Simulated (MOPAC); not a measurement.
# CHBF4 (SMILES FBC(F)(F)F): AM1

What is the electrostatic solvation energy at fixed shape (COSMO, dichloromethane) of CHBF4 at AM1? 

Program for the calculation: MOPAC 23.2.5.

7 further runs of the same task are left out: 3 that didn't finish, 4 set aside as unsound or not needed.

## 1. The molecule

CHBF4 has 7 atoms, charge 0, and is taken as a singlet. As SMILES, `FBC(F)(F)F`. Geometry: relaxed at GFN2-xTB.

Bond lengths: F1–B2 1.292 Å, B2–C3 1.635 Å, C3–F4 1.344 Å, C3–F5 1.352 Å, C3–F6 1.352 Å, B2–H7 1.168 Å. Angles: F1–B2–C3 118.2°, B2–C3–F4 115.3°, B2–C3–F5 111.6°, B2–C3–F6 111.7°, F4–C3–F5 106.0°, F4–C3–F6 106.0°, F5–C3–F6 105.7°, F1–B2–H7 120.6°, C3–B2–H7 121.2°.

## 2. Energy and gradient at AM1

calc.mop reads:

```
AM1 DISP GRADIENTS BONDS 1SCF AUX(PRECISION=6) THREADS=1
gradient of CHBF4

F -0.280700 1 -1.930220 1 0.137960 1
B 0.414500 1 -0.849540 1 0.276780 1
C -0.261260 1 0.568070 1 -0.178570 1
F -1.515230 1 0.479140 1 -0.653090 1
F 0.460380 1 1.174930 1 -1.146840 1
F -0.313190 1 1.447990 1 0.845970 1
H 1.495510 1 -0.890370 1 0.717790 1
```

Launch:

```bash
$ mopac calc.mop
```

calc.out:

```text
MOPAC v23.2.5
AM1 CALCULATION RESULTS
[...]
           Empirical Formula: C H F4 B  =     7 atoms
      MOLECULAR POINT GROUP   :   Cs
[...]
     SCF FIELD WAS ACHIEVED
[...]
                              SUM =       -242.47042 KCAL/MOL = FINAL HEAT OF FORMATION
          TOTAL ENERGY            =      -2154.43728 EV
          ELECTRONIC ENERGY       =      -5392.98341 EV
          CORE-CORE REPULSION     =       3238.54613 EV
          COSMO AREA              =        106.91 SQUARE ANGSTROMS
          COSMO VOLUME            =         91.44 CUBIC ANGSTROMS
          GRADIENT NORM           =         87.93430          =       33.23604 PER ATOM
          IONIZATION POTENTIAL    =         11.697627 EV
          HOMO LUMO ENERGIES (EV) =        -11.698  0.549
          NO. OF FILLED LEVELS    =         18
          MOLECULAR WEIGHT        =         99.8225         POINT GROUP:  Cs
[...]
                             CARTESIAN COORDINATES
   1    F       -0.280700000    -1.930220000     0.137960000
   2    B        0.414500000    -0.849540000     0.276780000
   3    C       -0.261260000     0.568070000    -0.178570000
   4    F       -1.515230000     0.479140000    -0.653090000
   5    F        0.460380000     1.174930000    -1.146840000
   6    F       -0.313190000     1.447990000     0.845970000
   7    H        1.495510000    -0.890370000     0.717790000
           Empirical Formula: C H F4 B  =     7 atoms
      MOLECULAR POINT GROUP   :   Cs
[...]
              NET ATOMIC CHARGES AND DIPOLE CONTRIBUTIONS
  ATOM NO.   TYPE          CHARGE      No. of ELECS.   s-Pop       p-Pop
    1          F          -0.107208        7.1072     1.87045     5.23676
    2          B           0.302876        2.6971     1.19633     1.50080
    3          C           0.279833        3.7202     1.23995     2.48021
    4          F          -0.169618        7.1696     1.91627     5.25334
    5          F          -0.171971        7.1720     1.91858     5.25340
    6          F          -0.171799        7.1718     1.91858     5.25322
    7          H           0.037888        0.9621     0.96211
 DIPOLE           X         Y         Z       TOTAL
 POINT-CHG.     1.781    -2.196     1.004     3.000
 HYBRID        -0.407     0.290    -0.203     0.539
 SUM            1.374    -1.906     0.801     2.483
[...]
 * JOB ENDED NORMALLY *
[...]
```

Run time: 0.06 s. Hardware: 1 thread of AMD EPYC 7R43 (Zen 3), shared host.

## 3. The charge distribution at AM1 (COSMO dichloromethane)

mol.sdf reads:

```

     RDKit          3D

  7  6  0  0  0  0  0  0  0  0999 V2000
   -0.2807   -1.9302    0.1380 F   0  0  0  0  0  0  0  0  0  0  0  0
    0.4145   -0.8495    0.2768 B   0  0  0  0  0  0  0  0  0  0  0  0
   -0.2613    0.5681   -0.1786 C   0  0  0  0  0  0  0  0  0  0  0  0
   -1.5152    0.4791   -0.6531 F   0  0  0  0  0  0  0  0  0  0  0  0
    0.4604    1.1749   -1.1468 F   0  0  0  0  0  0  0  0  0  0  0  0
   -0.3132    1.4480    0.8460 F   0  0  0  0  0  0  0  0  0  0  0  0
    1.4955   -0.8904    0.7178 H   0  0  0  0  0  0  0  0  0  0  0  0
  2  1  1  0
  3  2  1  0
  4  3  1  0
  5  3  1  0
  6  3  1  0
  7  2  1  0
M  END
$$$$
```

mol.mop reads:

```
AM1 DISP VECTORS EPS=8.93 1SCF AUX(PRECISION=6) THREADS=1


F  -0.28070 1 -1.93020 1  0.13800 1
B   0.41450 1 -0.84950 1  0.27680 1
C  -0.26130 1  0.56810 1 -0.17860 1
F  -1.51520 1  0.47910 1 -0.65310 1
F   0.46040 1  1.17490 1 -1.14680 1
F  -0.31320 1  1.44800 1  0.84600 1
H   1.49550 1 -0.89040 1  0.71780 1
```

Launch:

```bash
$ obabel mol.sdf -omop -xk "AM1 DISP VECTORS EPS=8.93 1SCF AUX(PRECISION=6) THREADS=1" -O mol.mop
$ mopac mol.mop
```

mol.out:

```text
MOPAC v23.2.5
AM1 CALCULATION RESULTS
[...]
           Empirical Formula: C H F4 B  =     7 atoms
      MOLECULAR POINT GROUP   :   Cs
[...]
     SCF FIELD WAS ACHIEVED
[...]
                              SUM =       -245.83315 KCAL/MOL = FINAL HEAT OF FORMATION
          VAN DER WAALS AREA      =        106.91 SQUARE ANGSTROMS
          TOTAL ENERGY            =      -2154.58310 EV
          ELECTRONIC ENERGY       =      -2514.75621 EV
          CORE-CORE REPULSION     =        360.17311 EV
          DIELECTRIC ENERGY       =         -0.16017 EV
          COSMO AREA              =        106.91 SQUARE ANGSTROMS
          COSMO VOLUME            =         91.44 CUBIC ANGSTROMS
          IONIZATION POTENTIAL    =         11.498886 EV
          HOMO LUMO ENERGIES (EV) =        -11.499  0.922
          NO. OF FILLED LEVELS    =         18
[...]
                             CARTESIAN COORDINATES
   1    F       -0.280700000    -1.930200000     0.138000000
   2    B        0.414500000    -0.849500000     0.276800000
   3    C       -0.261300000     0.568100000    -0.178600000
   4    F       -1.515200000     0.479100000    -0.653100000
   5    F        0.460400000     1.174900000    -1.146800000
   6    F       -0.313200000     1.448000000     0.846000000
   7    H        1.495500000    -0.890400000     0.717800000
           Empirical Formula: C H F4 B  =     7 atoms
      MOLECULAR POINT GROUP   :   Cs
[...]
              NET ATOMIC CHARGES AND DIPOLE CONTRIBUTIONS
  ATOM NO.   TYPE          CHARGE      No. of ELECS.   s-Pop       p-Pop
    1          F          -0.116219        7.1162     1.86998     5.24624
    2          B           0.332694        2.6673     1.19383     1.47348
    3          C           0.274342        3.7257     1.24861     2.47705
    4          F          -0.184645        7.1846     1.91538     5.26927
    5          F          -0.183982        7.1840     1.91775     5.26623
    6          F          -0.183657        7.1837     1.91778     5.26588
    7          H           0.061468        0.9385     0.93853
 DIPOLE           X         Y         Z       TOTAL
 POINT-CHG.     2.130    -2.535     1.188     3.517
 HYBRID        -0.503     0.391    -0.255     0.686
 SUM            1.627    -2.143     0.933     2.848
[...]
 * JOB ENDED NORMALLY *
[...]
```

Run time: 0.04 s. Hardware: 1 thread of AMD EPYC 7R43 (Zen 3), shared host.

Atomic charges (e):

| atom | program's own |
| --- | --- |
| F1 | -0.116 |
| B2 | +0.333 |
| C3 | +0.274 |
| F4 | -0.185 |
| F5 | -0.184 |
| F6 | -0.184 |
| H7 | +0.061 |

## 4. Outcome

Level: AM1.

| quantity | value |
| --- | --- |
| gas phase: total energy | -79.17411 Eh |
| gas phase: dipole moment | 2.48 D |
| gas phase: HOMO energy | -11.70 eV |
| gas phase: LUMO energy | 0.55 eV |
| gas phase: HOMO–LUMO gap | 12.25 eV |
| gas phase: heat of formation at this unrelaxed shape | -242.5 kcal/mol |
| gas phase: largest force on an atom | 2.436 eV/Å |
| COSMO, dichloromethane: total energy | -79.17947 Eh |
| COSMO, dichloromethane: dipole moment | 2.85 D |
| COSMO, dichloromethane: HOMO energy | -11.50 eV |
| COSMO, dichloromethane: LUMO energy | 0.92 eV |
| COSMO, dichloromethane: HOMO–LUMO gap | 12.42 eV |
| COSMO, dichloromethane: heat of formation | -245.8 kcal/mol |
| energy change from gas to solvent at fixed shape | -0.146 eV |

The solvent model (COSMO, dichloromethane) lowers the energy by 0.15 eV (−14.1 kJ/mol) at the same shape. It holds the electrostatic part alone, without cavity or dispersion terms. The largest force (gas phase) is 2.44 eV/Å: the shape isn't a stationary point for this species at this level.
